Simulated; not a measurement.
# NiTeS: the cost of one run

Program: an electronic-structure code. Level of theory: DFT PBE+D3(BJ), scalar-relativistic, plane waves, PAW. These are calculated values, not measurements.

3 further runs of the same task are left out: 1 that didn't finish, 2 set aside as unsound or not needed.

## 1. The starting structure

The structure is trigonal, space group P3m1 (No. 156). The conventional cell has a = 3.190 Å, b = 3.190 Å, c = 32.000 Å, α = 90.00°, β = 90.00°, γ = 120.00°. Ni (site symmetry 3m) has 3 S at 2.37 Å and 3 Te at 2.37 Å as nearest neighbours. Around S (site symmetry 3m) lie 3 Ni at 2.37 Å. Around Te (site symmetry 3m) lie 3 Ni at 2.37 Å.

Coordinates:

```
Ni S Te
1.0
     3.19009    0.00000    0.00000
    -1.59504    2.76270    0.00000
     0.00000    0.00000   32.00000
Ni S Te
1 1 1
Cartesian
  0.0000 0.0000 16.0000
  0.0000 1.8418 17.4975
  0.0000 1.8418 14.5025
```

## 6. The grid

Atoms count from 1 in the order of the input.

The upper layer of a bilayer is slid over the lower one; relaxed at each slide: the heights of all atoms; the origin of the map has Te6 above S2.

First coordinate, slide of the upper layer along the first cell vector, from Te6 above S2: 6 values from 0.000 to 0.833, periodic. Second coordinate, slide of the upper layer along the second cell vector, from Te6 above S2: 6 values from 0.000 to 0.833, periodic.

Relaxed at each point: the heights of all atoms. Points are written as (first, second).

The two vectors of the plane (Å): (3.447, 0.000, 0.000); (-1.724, 2.985, 0.000).

(The set-up runs are not shown.)

## 7. Grid point (0/6, 0/6) of the map's two axes

Contents of input.yaml:

```yaml
crystal:
  lattice:
    - [3.4471020692, 0.0, 0.0]
    - [-1.7235510346, 2.9852779614, 0.0]
    - [0.0, 0.0, 22.9968621664]
  atoms:
    - { symbol: Ni, position: [0.0, 0.0, 0.2692976716] }
    - { symbol: S, position: [0.3333333333, 0.6666666667, 0.3151921784] }
    - { symbol: Te, position: [0.3333333333, 0.6666666667, 0.1956788699] }
    - { symbol: Ni, position: [0.6666666667, 1.3333333333, 0.546919507] }
    - { symbol: S, position: [0.3333333333, 0.6666666667, 0.5928140138] }
    - { symbol: Te, position: [0.3333333333, 0.6666666667, 0.4733007053] }
basis:
  ecutwfc: 420
kpoints:
  mp_grid: { grid: [12, 12, 1] }
hamiltonian:
  xc: pbe
  dispersion: d3bj
scf:
  occupations: { method: gaussian, width: 0.1 }
output:
  forces: true
  eigenvalues: true
relax:
  adjacent_minimum: "off"
  f_tol: 0.003
  max_steps: 20
  constraints: [{ site: 2 }, { sites: [0, 1, 3, 4, 5], fix: xy }]
efield:
  axis: 3
  dipole_correction: true
  ramp_width: 0.04
```

The run is started by

```
dft run input.yaml --threads 1 --pin off --max-ram 3072MiB --backend cpu --events-out ev --progress --plain --runs-dir out
```

**Question.** How long does this run take on 1 thread of Intel Xeon 6975P-C (Granite Rapids), shared host, and how much memory does it need?

About 78 s, with a peak of 0.56 GiB.
